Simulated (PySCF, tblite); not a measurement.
# C₇H₉GeN: geometry, infrared bands and NMR shifts

What infrared bands and NMR shifts should C₇H₉GeN (`[H]/N=[CH]\[GeH2][c]1ccccc1`) show?

Computed with tblite 0.8.0 and PySCF 2.14.0, with density-fitted response routines of our own, on a single molecule in the gas phase. Atoms are numbered from 0 throughout.

### 1 The molecule as given

18 atoms, charge 0, multiplicity 1; geometry from: force field or distance geometry start.

Bonds of the start (Å): N0–C1 1.28, C1–Ge2 1.91, Ge2–C3 1.91, C3–C4 1.39, C4–C5 1.36, C5–C6 1.40, C6–C7 1.39, C7–C8 1.38, C8–C3 1.37, N0–H9 1.04, C1–H10 1.11, Ge2–H11 1.57, Ge2–H12 1.57, C4–H13 1.08, C5–H14 1.09, C6–H15 1.07, C7–H16 1.08, C8–H17 1.09.

### 2 Optimising the geometry with GFN2-xTB

Job settings and geometry (Å):

```
{"job": {"kind": "relax", "xc": "GFN2-xTB", "basis": "xTB"}, "charge": 0, "multiplicity": 1}
N     -3.428200     1.280500     0.205300
C     -2.831800     0.220200     0.598600
Ge    -1.757400    -0.709600    -0.681400
C      0.096900    -0.264600    -0.554300
C      0.991900    -1.332400    -0.573600
C      2.316900    -1.052600    -0.487100
C      2.812200     0.255100    -0.355900
C      1.913700     1.316400    -0.313000
C      0.567500     1.018100    -0.414600
H     -3.308300     1.560100    -0.789500
H     -2.932500    -0.127300     1.649000
H     -2.179800    -0.330300    -2.150300
H     -1.967600    -2.261300    -0.618300
H      0.641200    -2.349100    -0.685500
H      3.070000    -1.845400    -0.505100
H      3.853300     0.464200    -0.264600
H      2.284200     2.322600    -0.212000
H     -0.151200     1.841600    -0.389000
```

The run is started by

```
$ OMP_NUM_THREADS=1 python probes_run.py task.json out
```

This one command runs all jobs of the session in turn.

Log:

```text
step      E/eV     max force
  0    -661.99494    2.140
  1    -662.13633    1.656
  2    -662.22491    0.608
  3    -662.27060    0.454
  4    -662.28590    0.405
  5    -662.29962    0.365
  6    -662.30851    0.378
  7    -662.31577    0.340
  8    -662.32694    0.308
  9    -662.33573    0.266
 10    -662.34177    0.150
 11    -662.34598    0.154
 12    -662.35016    0.220
 13    -662.35403    0.205
 14    -662.35655    0.109
 15    -662.35778    0.096
 16    -662.35865    0.098
 17    -662.35970    0.098
 18    -662.36089    0.103
 19    -662.36202    0.083
 20    -662.36290    0.065
 21    -662.36354    0.063
 22    -662.36408    0.064
 23    -662.36466    0.058
 24    -662.36529    0.053
 25    -662.36593    0.065
 26    -662.36646    0.067
 27    -662.36680    0.042
 28    -662.36699    0.030
 29    -662.36711    0.027
 30    -662.36721    0.035
 31    -662.36732    0.031
 32    -662.36740    0.019
 33    -662.36745    0.018
 34    -662.36750    0.025
 35    -662.36757    0.034
 36    -662.36766    0.031
 37    -662.36775    0.024
 38    -662.36783    0.020
 39    -662.36791    0.023
 40    -662.36800    0.030
 41    -662.36813    0.033
 42    -662.36827    0.031
 43    -662.36839    0.029
 44    -662.36852    0.032
 45    -662.36871    0.038
 46    -662.36900    0.051
 47    -662.36939    0.055
 48    -662.36984    0.046
 49    -662.37031    0.063
 50    -662.37072    0.049
 51    -662.37101    0.039
 52    -662.37121    0.039
 53    -662.37137    0.064
 54    -662.37157    0.081
 55    -662.37185    0.055
 56    -662.37235    0.025
 57    -662.37246    0.027
 58    -662.37262    0.025
 59    -662.37275    0.028
 60    -662.37293    0.029
 61    -662.37309    0.024
 62    -662.37321    0.027
 63    -662.37332    0.024
 64    -662.37344    0.022
 65    -662.37354    0.025
 66    -662.37364    0.028
 67    -662.37374    0.023
 68    -662.37386    0.023
 69    -662.37396    0.028
 70    -662.37404    0.018
 71    -662.37410    0.020
 72    -662.37415    0.017
 73    -662.37422    0.026
 74    -662.37429    0.023
 75    -662.37436    0.020
 76    -662.37440    0.015
 77    -662.37444    0.014
 78    -662.37448    0.023
 79    -662.37453    0.028
 80    -662.37458    0.025
 81    -662.37461    0.013
 82    -662.37463    0.010
```

Hardware: 1 thread of Intel Xeon at 2.70GHz, shared host.

Relaxation path: (not every step is listed)

```csv
step,energy from step 0 (eV),largest force (eV/Å)
0,0.0000,2.1401
1,-0.1414,1.6558
2,-0.2300,0.6078
3,-0.2757,0.4541
4,-0.2910,0.4050
5,-0.3047,0.3647
6,-0.3136,0.3783
7,-0.3208,0.3402
8,-0.3320,0.3079
14,-0.3616,0.1087
20,-0.3680,0.0645
26,-0.3715,0.0666
32,-0.3725,0.0190
38,-0.3729,0.0203
44,-0.3736,0.0323
50,-0.3758,0.0494
56,-0.3774,0.0255
62,-0.3783,0.0266
68,-0.3789,0.0228
74,-0.3793,0.0233
77,-0.3795,0.0137
78,-0.3795,0.0230
79,-0.3796,0.0281
80,-0.3796,0.0253
81,-0.3797,0.0134
82,-0.3797,0.0101
```

Close pairs (by a distance rule), those that changed most:

```csv
bond,before (Å),after (Å),change (Å)
C1–Ge2,1.912,1.989,+0.077
Ge2–H11,1.575,1.514,-0.061
Ge2–H12,1.567,1.509,-0.058
Ge2–C3,1.911,1.961,+0.050
C4–C5,1.357,1.384,+0.027
N0–C1,1.279,1.252,-0.026
C1–H10,1.111,1.090,-0.021
C5–C6,1.404,1.385,-0.020
```

The next job starts from the end point, and lists it.

### 3 Vibrational analysis with GFN2-xTB

Job settings and geometry (Å):

```
{"job": {"kind": "ir", "xc": "GFN2-xTB", "basis": "xTB"}, "charge": 0, "multiplicity": 1}
N     -3.673310     1.247041     0.324981
C     -2.815420     0.358675     0.532852
Ge    -1.769247    -0.681566    -0.801332
C      0.149503    -0.324148    -0.611026
C      1.081310    -1.353844    -0.606470
C      2.429228    -1.083949    -0.449847
C      2.859284     0.222887    -0.294005
C      1.939607     1.258547    -0.298727
C      0.593863     0.983775    -0.455153
H     -3.866343     1.436748    -0.660338
H     -2.601977     0.153262     1.581381
H     -2.270801    -0.287006    -2.174424
H     -2.010365    -2.164323    -0.657331
H      0.743107    -2.374845    -0.727531
H      3.146036    -1.892840    -0.447312
H      3.910577     0.435099    -0.166039
H      2.272171     2.279512    -0.177202
H     -0.125984     1.793294    -0.453652
```

Log:

```text
mode    cm-1     km/mol
  1      12.2      0.20
  2      40.2      0.70
  3      80.0      1.53
  4     148.8      1.76
  5     193.0      6.07
  6     243.5     12.44
  7     292.3     15.55
  8     359.0      0.05
  9     378.1     25.09
 10     421.8     18.88
 11     537.9     22.60
 12     575.0     81.74
 13     587.8      1.41
 14     641.8     10.10
 15     653.2     37.68
 16     670.6     44.85
 17     683.8    224.12
 18     733.1     12.74
 19     819.2    207.27
 20     873.7      0.06
 21     896.4      0.17
 22     925.6      0.03
 23     934.0      0.00
 24     966.5      0.50
 25    1081.0      0.45
 26    1097.3     41.75
 27    1108.0      7.19
 28    1118.2      0.27
 29    1154.1    110.92
 30    1181.7      0.03
 31    1198.6      0.45
 32    1281.3      3.68
 33    1315.8      0.69
 34    1338.5    105.14
 35    1421.7      4.15
 36    1456.1      0.73
 37    1579.7      0.61
 38    1589.3      0.04
 39    1695.5    149.54
 40    1883.1    339.12
 41    1963.1    498.41
 42    2941.6     55.83
 43    3034.9     28.49
 44    3045.9     26.11
 45    3071.2      3.53
 46    3076.0     70.51
 47    3089.2     65.60
 48    3265.9     20.46
```

Which atoms move in the most intense modes:

```csv
cm⁻¹,km/mol,atoms
575,81.7,"H12 27 %, C1 26 %, H10 14 %, H9 13 %"
684,224.1,"H12 44 %, C1 17 %, H11 10 %"
819,207.3,"H11 49 %, H12 48 %"
1154,110.9,"H9 50 %, H10 40 %"
1338,105.1,"H10 48 %, H9 31 %, C1 11 %"
1696,149.5,"C1 54 %, N0 43 %"
1883,339.1,"H11 66 %, H12 32 %"
1963,498.4,"H12 67 %, H11 32 %"
```

### 4 Nuclear shieldings: PBE0/pcSseg-1

Settings changed since step 3:

```diff
@@ -1,2 +1,2 @@
-{"job": {"kind": "ir", "xc": "GFN2-xTB", "basis": "xTB"}, "charge": 0, "multiplicity": 1}
+{"job": {"kind": "nmr", "xc": "PBE0", "basis": "pcSseg-1"}, "charge": 0, "multiplicity": 1}
 N     -3.673310     1.247041     0.324981
```

With the program's defaults for keys left out, this is: GIAO PBE0/pcSseg-1 NMR shielding, non-relativistic, gas phase.

Log:

```text
coarse grid: 71048 points
cycle   1  E = -2402.8777117597  dE =  7.079e-01  |g| = 9.381e-01  |ddm| = 4.274e+00
cycle   2  E = -2402.8091460016  dE =  6.857e-02  |g| = 1.062e+00  |ddm| = 1.354e+00
cycle   3  E = -2402.9566306739  dE = -1.475e-01  |g| = 2.130e-01  |ddm| = 8.618e-01
cycle   4  E = -2402.9652753905  dE = -8.645e-03  |g| = 8.983e-02  |ddm| = 1.851e-01
cycle   5  E = -2402.9668525477  dE = -1.577e-03  |g| = 9.473e-03  |ddm| = 6.443e-02
cycle   6  E = -2402.9668650374  dE = -1.249e-05  |g| = 6.270e-03  |ddm| = 1.373e-02
cycle   7  E = -2402.9668757438  dE = -1.071e-05  |g| = 1.063e-03  |ddm| = 7.208e-03
cycle   8  E = -2402.9668760843  dE = -3.405e-07  |g| = 1.889e-04  |ddm| = 1.603e-03
final grid: 150840 points
cycle   9  E = -2402.9668785733  dE = -2.416e-08  |g| = 3.126e-04  |ddm| = 2.208e-03
cycle  10  E = -2402.9668785227  dE =  5.060e-08  |g| = 5.595e-04  |ddm| = 7.380e-04
cycle  11  E = -2402.9668785966  dE = -7.381e-08  |g| = 5.766e-05  |ddm| = 4.557e-04
cycle  12  E = -2402.9668785974  dE = -8.044e-10  |g| = 7.059e-06  |ddm| = 5.191e-05
converged SCF energy = -2402.9668785974

GIAO shielding tensors (ppm)
atom      isotropic    diamagn.    paramagn.     s11        s22        s33       span
  0 N     -178.969     319.404    -498.373   -636.712   -125.695    225.499    862.211
  1 C        0.344     256.150    -255.806   -117.330    -10.922    129.283    246.613
  2 Ge    1481.827    2754.715   -1272.888   1418.523   1462.651   1564.307    145.784
  3 C       49.221     263.439    -214.218    -47.335     14.313    180.685    228.020
  4 C       46.096     250.979    -204.883    -68.309     39.085    167.513    235.822
  5 C       52.965     253.716    -200.751    -59.152     40.580    177.467    236.620
  6 C       51.517     254.342    -202.825    -60.061     35.009    179.602    239.663
  7 C       53.218     253.751    -200.533    -59.058     40.841    177.870    236.928
  8 C       46.308     253.347    -207.039    -70.509     36.999    172.434    242.943
  9 H       18.423      32.985     -14.562      3.570     24.762     26.937     23.366
 10 H       22.407      30.593      -8.185     16.904     21.583     28.735     11.831
 11 H       27.213      29.822      -2.609     21.730     22.440     37.469     15.739
 12 H       26.881      29.277      -2.397     20.410     22.611     37.621     17.211
 13 H       23.862      32.535      -8.673     19.292     22.795     29.500     10.208
 14 H       24.008      29.776      -5.768     20.592     24.401     27.031      6.439
 15 H       24.011      29.374      -5.363     20.661     24.619     26.753      6.092
 16 H       24.028      31.016      -6.988     20.522     24.390     27.173      6.651
 17 H       23.992      34.298     -10.307     19.243     22.686     30.046     10.802
```

Wall time 86 s (1 thread of Intel Xeon at 2.70GHz, shared host); peak memory 1.1 GiB.

The references, computed at this level on geometries of the same kind, shield at (ppm): 1H TMS 31.72, 13C TMS 186.9, 15N NH3 267.7, 73Ge GeMe4 1331. Their shielding less the atom's gives the shift. The references are single molecules in the gas phase, so shifts against H2O, NH3, PH3, H3PO4 or CFCl3 are not on the usual liquid scales and can be off by tens of ppm. Atoms listed in one row are averaged.

```csv
atoms,environment,σ (ppm),δ (ppm)
C1,C=N carbon,0.3,186.6
"C4, C8",aromatic CH,46.2,140.7
C3,substituted aromatic carbon,49.2,137.7
C6,aromatic CH,51.5,135.4
"C5, C7",aromatic CH,53.1,133.8
H9,hydrogen on an imine nitrogen,18.42,13.29
H10,hydrogen on a C=N carbon,22.41,9.31
"H13, H17",hydrogen on an aromatic CH,23.93,7.79
H15,hydrogen on an aromatic CH,24.01,7.71
"H14, H16",hydrogen on an aromatic CH,24.02,7.70
"H11, H12",hydrogen on a germanium bonded to 2 C,27.05,4.67
N0,imine nitrogen,-179.0,446.7
Ge2,"germanium bonded to 2 C, 2 H",1482,-151
```

The run also stored atomic charges by several schemes (e):

```csv
atoms,Mulliken,IAO,Hirshfeld,ESP fit
N0,-0.32,-0.39,-0.22,-0.69
C1,-0.22,-0.19,-0.03,0.28
Ge2,0.61,0.57,0.33,0.13
C3,-0.48,-0.23,-0.09,0.07
"C4, C8",-0.04,-0.14,-0.05,-0.24
"C5, C7",-0.07,-0.15,-0.05,-0.10
C6,-0.08,-0.15,-0.04,-0.15
```

Mayer bond orders: N0–C1 1.99, C1–Ge2 0.85, Ge2–C3 0.84, C3–C4 1.41, C4–C5 1.44, C5–C6 1.43, C6–C7 1.43, C7–C8 1.45, C8–C3 1.39.

Ring of atoms C3, C4, C5, C6, C7, C8: NICS(0) -7.9, NICS(1) -11.3, NICS(1)zz -28.8 ppm (means of both faces).

Orbitals, density, ELF and potential are computed afterwards from the orbital file.

Frontier orbitals at PBE0/pcSseg-1, with the share of their density that lies nearest to each atom:

```csv
orbital,energy (eV),lies on
HOMO,-6.92,N0 45 %; C1 13 %; Ge2 9 %
LUMO,-0.77,C1 23 %; N0 21 %; C3 10 %
```

ELF in a plane through or near 11 of the atoms.

Ten even steps from '0' (0.00) to '9' (1.00):
```
0000000000000000000000000000
0000000000000000000000000000
0000000000000000000000000000
0000000169820000000000000000
0000000499960023000000000000
0000000299950389200012210000
0000252048554899301335531000
0003999575286597003456852000
0004999439473251015565751000
0001798215016862247656521000
0000001786236247114863210000
0000025651818575362441100000
0000089966582433131310000000
0000199962699304788610000000
0000059610899707999940000000
0000001000899606999950000000
0000000000276002899600000000
0000000000000000000000000000
0000000000000000000000000000
0000000000000000000000000000
```
The map spans 13.1 Å across and 10.2 Å up, centred on the molecule. Atoms in the plane (x, y in Å): C3 (-0.2, -0.3), C4 (-1.2, -1.3), C5 (-2.5, -0.8), C6 (-2.8, 0.5), C7 (-1.8, 1.4), C8 (-0.5, 1.0), H12 (1.8, -2.4), H13 (-1.0, -2.3), H14 (-3.3, -1.6), H15 (-3.8, 0.8), H16 (-2.0, 2.5).

On the surface of density 0.002 e/bohr³ the electrostatic potential runs from -1.75 V near N0 to 1.25 V near H9.

### 5 Summary of results

```
                                                               quantity                                    value
                              strongest single infrared mode (GFN2-xTB)                    1963 cm⁻¹, 498 km/mol
                                           zero-point energy (GFN2-xTB)                            82.4 kcal/mol
13C shifts against TMS (PBE0/pcSseg-1, means over atoms taken as alike)    186.6, 140.7, 137.7, 135.4, 133.8 ppm
 1H shifts against TMS (PBE0/pcSseg-1, means over atoms taken as alike)  13.29, 9.31, 7.79, 7.71, 7.70, 4.67 ppm
                                 15N shifts against NH3 (PBE0/pcSseg-1)                                446.7 ppm
                              73Ge shifts against GeMe4 (PBE0/pcSseg-1)                                 -151 ppm
                                  surface potential, least and greatest                       -1.75 V and 1.25 V
```

Over 82 steps the energy fell by 0.380 eV; of the close pairs, C1–Ge2 changed most, 1.912 to 1.989 Å. No mode is imaginary among the 48: a minimum at this level. The strongest single mode, at 1963 cm⁻¹, moves mainly H12. Unscaled tight-binding wavenumbers are off by several per cent, some by more. Its intensities can rank the bands wrongly. At PBE0/pcSseg-1: The largest span, 862 ppm, is at N0, where the paramagnetic term is -498 ppm. NICS(1)zz of -29 ppm above the planar ring from C3 marks a diatropic (aromatic) ring current. By nearest atom (PBE0/pcSseg-1), the HOMO sits on N0 45 %; C1 13 % and the LUMO on C1 23 %; N0 21 %. Spin-orbit coupling is left out, which matters for shieldings and couplings at and beside the heavy atoms.
